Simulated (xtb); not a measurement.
# C3H11NSi (SiH2Me(NHEt)): GFN2-xTB

What is the electronic atomisation energy of C3H11NSi (SiH2Me(NHEt)) at GFN2-xTB? 

The results are computed with xtb 6.7.1.

9 further runs of the same task are left out: 9 set aside as unsound or not needed.

### Step 1. Starting point

The species is C3H11NSi (16 atoms), meant as a singlet with charge 0. As SMILES, `[H][Si]([H])(C)NCC`. The coordinates come from a GFN2-xTB relaxation. This is one conformer, not always the lowest.

Bond lengths: Si1–C4 1.892 Å, Si1–N8 1.718 Å, N8–C9 1.442 Å, C9–C10 1.528 Å, Si1–H2 1.477 Å, Si1–H3 1.468 Å, C4–H5 1.084 Å, C4–H6 1.086 Å, C4–H7 1.085 Å, N8–H11 1.010 Å, C9–H12 1.097 Å, C9–H13 1.092 Å, C10–H14 1.087 Å, C10–H15 1.087 Å, C10–H16 1.088 Å. Some angles: C4–Si1–N8 105.9°, Si1–N8–C9 123.2°, N8–C9–C10 113.2°, Si1–C4–H5 110.1°, Si1–C4–H6 112.0°, Si1–C4–H7 111.6°, H2–Si1–C4 108.8°, H2–Si1–N8 115.9°, H3–Si1–C4 112.1°, H3–Si1–N8 106.0°.

### Step 2. Energy and forces at GFN2-xTB

Input file .CHRG:

```
0
```

Input file .UHF:

```
0
```

Input file struc.xyz:

```xyz
16
SiH2Me(NHEt)
Si     0.63723     1.10743     0.25900
H      0.38288     1.08069     1.71389
H      2.08922     1.06071     0.04738
C     -0.13907     2.67295    -0.46628
H      0.34143     3.55275    -0.05293
H     -1.19846     2.74427    -0.23961
H     -0.02667     2.71194    -1.54478
N     -0.01536    -0.20243    -0.64081
C      0.30218    -1.58262    -0.36961
C     -0.57912    -2.20132     0.71386
H     -0.94974    -0.10574    -1.01092
H      0.20048    -2.16177    -1.29544
H      1.34706    -1.62359    -0.05642
H     -0.46796    -1.64669     1.64180
H     -0.29916    -3.23743     0.88600
H     -1.62494    -2.16916     0.41487
```

Command:

```
$ xtb struc.xyz --grad --json > run.log 2> xtb.err
```

The program printed, shortened:

```text
* xtb version 6.7.1
[...]
          :  # basis functions                  37          :
[...]
          :  # electrons                        32          :
[...]
          :  Hamiltonian                  GFN2-xTB          :
[...]
          :  net charge                          0          :
          :  unpaired electrons                  0          :
[...]
   *** convergence criteria satisfied after 12 iterations ***
[...]
         ::                     SUMMARY                     ::
         :::::::::::::::::::::::::::::::::::::::::::::::::::::
         :: total energy             -16.699088057991 Eh    ::
         :: gradient norm              0.000442038607 Eh/a0 ::
         :: HOMO-LUMO gap              5.748104813667 eV    ::
         ::.................................................::
         :: SCC energy               -16.927069780610 Eh    ::
         :: -> isotropic ES            0.024450805475 Eh    ::
         :: -> anisotropic ES          0.007889678499 Eh    ::
         :: -> anisotropic XC          0.006660838948 Eh    ::
         :: -> dispersion             -0.009068103238 Eh    ::
         :: repulsion energy           0.227981722619 Eh    ::
         :: add. restraining           0.000000000000 Eh    ::
         :: total charge              -0.000000000000 e     ::
         :::::::::::::::::::::::::::::::::::::::::::::::::::::
[...]
        16        2.0000           -0.3644738              -9.9178 (HOMO)
        17                         -0.1532348              -4.1697 (LUMO)
[...]
     #   Z          covCN         q      C6AA      α(0)
     1  14 Si       3.563     0.469    99.530    19.200
     2   1 H        0.914    -0.097     5.463     3.656
     3   1 H        0.917    -0.096     5.422     3.642
     4   6 C        3.651    -0.201    24.828     7.157
     5   1 H        0.925     0.005     2.966     2.693
     6   1 H        0.925     0.016     2.793     2.614
     7   1 H        0.925     0.021     2.716     2.577
     8   7 N        2.590    -0.330    28.504     7.929
     9   6 C        3.765     0.016    20.344     6.429
    10   6 C        3.751    -0.114    22.737     6.800
    11   1 H        0.861     0.147     1.425     1.870
    12   1 H        0.924     0.028     2.618     2.530
    13   1 H        0.924     0.024     2.680     2.560
    14   1 H        0.925     0.037     2.494     2.470
[...]
     #   Z sym  total        # sym  WBO       # sym  WBO       # sym  WBO
 ---------------------------------------------------------------------------
     1  14 Si   3.793 --     8 N    1.137     3 H    0.886     4 C    0.883
                             2 H    0.882
     2   1 H    0.991 --     1 Si   0.882
     3   1 H    0.991 --     1 Si   0.886
     4   6 C    3.974 --     5 H    1.004     6 H    0.995     7 H    0.994
                             1 Si   0.883
     5   1 H    1.000 --     4 C    1.004
     6   1 H    1.000 --     4 C    0.995
     7   1 H    1.000 --     4 C    0.994
     8   7 N    3.267 --     1 Si   1.137     9 C    1.036    11 H    0.960
     9   6 C    3.986 --     8 N    1.036    10 C    1.007    13 H    0.984
                            12 H    0.972
    10   6 C    3.997 --     9 C    1.007    14 H    0.989    16 H    0.987
[...]
molecular dipole:
                 x           y           z       tot (Debye)
 q only:       -0.082      -0.362       0.106
   full:       -0.380      -0.293      -0.005       1.221
molecular quadrupole (traceless):
[...]
          | TOTAL ENERGY              -16.699088057991 Eh   |
          | GRADIENT NORM               0.000442038607 Eh/α |
          | HOMO-LUMO GAP               5.748104813667 eV   |
           -------------------------------------------------
[...]
```

Standard error:

```text
normal termination of xtb
```

It took 0.033 s on 1 thread of Intel Xeon Platinum 8375C at 2.90GHz (Ice Lake), shared host.

### Step 3. The C atom: the energy at GFN2-xTB

Input file geom.xyz:

```xyz
1
SiH2Me(NHEt)
C      0.000000     0.000000     0.000000
```

Command:

```
$ xtb geom.xyz --json --uhf 2 --sp > run.log
```

The program printed, shortened:

```text
* xtb version 6.7.1
[...]
          :  # basis functions                   4          :
[...]
          :  # electrons                         4          :
[...]
          :  Hamiltonian                  GFN2-xTB          :
[...]
          :  net charge                          0          :
          :  unpaired electrons                  2          :
[...]
   *** convergence criteria satisfied after 45 iterations ***
[...]
         ::                     SUMMARY                     ::
         :::::::::::::::::::::::::::::::::::::::::::::::::::::
         :: total energy              -1.793296371365 Eh    ::
         :: gradient norm              0.000000000000 Eh/a0 ::
         :: HOMO-LUMO gap              0.000000000000 eV    ::
         ::.................................................::
         :: SCC energy                -1.793296371365 Eh    ::
         :: -> isotropic ES           -0.025000000000 Eh    ::
         :: -> anisotropic ES          0.000000000000 Eh    ::
         :: -> anisotropic XC          0.000000000000 Eh    ::
         :: -> dispersion              0.000000000000 Eh    ::
         :: repulsion energy           0.000000000000 Eh    ::
         :: add. restraining           0.000000000000 Eh    ::
         :: total charge               0.000000000000 e     ::
         :::::::::::::::::::::::::::::::::::::::::::::::::::::
[...]
         3        0.6667           -0.4732266             -12.8772 (HOMO)
         4        0.6667           -0.4732266             -12.8772 (LUMO)
[...]
     #   Z          covCN         q      C6AA      α(0)
     1   6 C        0.000     0.000    49.264    12.336
 Mol. C6AA /au·bohr⁶  :         49.263764
 Mol. C8AA /au·bohr⁸  :       1424.793668
 Mol. α(0) /au        :         12.336204
[...]
molecular dipole:
                 x           y           z       tot (Debye)
 q only:        0.000       0.000       0.000
   full:        0.000       0.000       0.000       0.000
molecular quadrupole (traceless):
[...]
          | TOTAL ENERGY               -1.793296371365 Eh   |
          | GRADIENT NORM               0.000000000000 Eh/α |
          | HOMO-LUMO GAP               0.000000000000 eV   |
           -------------------------------------------------
[...]
```

Standard error:

```text
normal termination of xtb
```

Run time: 0.025 s. Hardware: 1 thread of Intel Xeon Platinum 8375C at 2.90GHz (Ice Lake), shared host.

### Step 4. The H atom: a single-point energy at GFN2-xTB

Input file mol.xyz:

```xyz
1

H      0.00000     0.00000     0.00000
```

Run the same way, it converges to -0.39348 Eh (log not shown).

### Step 5. The N atom: a single-point energy at GFN2-xTB

Input file start.xyz:

```xyz
1

N      0.00000     0.00000     0.00000
```

Run the same way, it converges to -2.60582 Eh (log not shown).

### Step 6. The Si atom: the energy at GFN2-xTB

Input file detailed.inp:

```
$chrg 0
$spin 2
$end
```

Input file in.coord:

```
$coord angs
     0.0000000     0.0000000     0.0000000  Si
$end
```

Command:

```
$ xtb in.coord --gfn 2 -I detailed.inp --scc --json > xtb.out 2> xtb.err
```

The program printed, shortened:

```text
* xtb version 6.7.1
[...]
          :  # basis functions                  10          :
[...]
          :  # electrons                         4          :
[...]
          :  Hamiltonian                  GFN2-xTB          :
[...]
          :  net charge                          0          :
          :  unpaired electrons                  2          :
[...]
   *** convergence criteria satisfied after 39 iterations ***
[...]
         ::                     SUMMARY                     ::
         :::::::::::::::::::::::::::::::::::::::::::::::::::::
         :: total energy              -1.569609938455 Eh    ::
         :: gradient norm              0.000000000000 Eh/a0 ::
         :: HOMO-LUMO gap              0.000000000414 eV    ::
         ::.................................................::
         :: SCC energy                -1.569609938455 Eh    ::
         :: -> isotropic ES           -0.004033935417 Eh    ::
         :: -> anisotropic ES          0.000000000000 Eh    ::
         :: -> anisotropic XC         -0.000000000000 Eh    ::
         :: -> dispersion              0.000000000000 Eh    ::
         :: repulsion energy           0.000000000000 Eh    ::
         :: add. restraining           0.000000000000 Eh    ::
         :: total charge               0.000000000000 e     ::
         :::::::::::::::::::::::::::::::::::::::::::::::::::::
[...]
         3        0.6667           -0.1778939              -4.8407 (HOMO)
         4        0.6667           -0.1778939              -4.8407 (LUMO)
[...]
     #   Z          covCN         q      C6AA      α(0)
     1  14 Si       0.000     0.000   321.225    38.936
 Mol. C6AA /au·bohr⁶  :        321.225427
 Mol. C8AA /au·bohr⁸  :      22976.177107
 Mol. α(0) /au        :         38.935512
[...]
molecular dipole:
                 x           y           z       tot (Debye)
 q only:        0.000       0.000       0.000
   full:       -0.000       0.000       0.000       0.000
molecular quadrupole (traceless):
[...]
          | TOTAL ENERGY               -1.569609938455 Eh   |
          | GRADIENT NORM               0.000000000000 Eh/α |
          | HOMO-LUMO GAP               0.000000000414 eV   |
           -------------------------------------------------
[...]
```

Standard error:

```text
normal termination of xtb
```

Run time: 0.025 s. Hardware: 1 thread of Intel Xeon Platinum 8375C at 2.90GHz (Ice Lake), shared host.

### Step 7. Outcome

Level: GFN2-xTB.

| quantity | value |
| --- | --- |
| molecule: total energy | -16.69909 Eh |
| molecule: dipole moment | 1.22 D |
| molecule: HOMO energy | -9.92 eV |
| molecule: LUMO energy | -4.17 eV |
| molecule: HOMO–LUMO gap | 5.75 eV |
| molecule: dispersion energy | -23.81 kJ/mol |
| molecule: largest force on an atom | 0.010 eV/Å |
| molecule: mean polarisability (D4 model) | 77.1 bohr³ |
| C atom: total energy | -1.79330 Eh |
| C atom: dipole moment | 0.00 D |
| C atom: HOMO energy (partly filled) | -12.88 eV |
| C atom: LUMO energy | -12.88 eV |
| C atom: mean polarisability (D4 model) | 12.3 bohr³ |
| H atom: total energy | -0.39348 Eh |
| H atom: dipole moment | 0.00 D |
| H atom: HOMO energy (partly filled) | -10.71 eV |
| H atom: mean polarisability (D4 model) | 5.0 bohr³ |
| N atom: total energy | -2.60582 Eh |
| N atom: dipole moment | 0.00 D |
| N atom: HOMO energy (partly filled) | -12.67 eV |
| N atom: mean polarisability (D4 model) | 7.5 bohr³ |
| Si atom: total energy | -1.56961 Eh |
| Si atom: dipole moment | 0.00 D |
| Si atom: HOMO energy (partly filled) | -4.84 eV |
| Si atom: LUMO energy | -4.84 eV |
| Si atom: mean polarisability (D4 model) | 38.9 bohr³ |
| electronic atomisation energy | 76.612 eV |

The method runs without spin polarisation, so open shells lack the exchange term that lowers high spin: such energies come out too high. Taking the molecule apart into free atoms costs 76.61 eV (7392 kJ/mol), before zero-point energy and without spin-orbit coupling. Tight-binding and semi-empirical models aren't fitted to free atoms, so this value can be far from the true one. Mulliken charges (molecule) run from -0.33 on N8 to +0.47 on Si1.
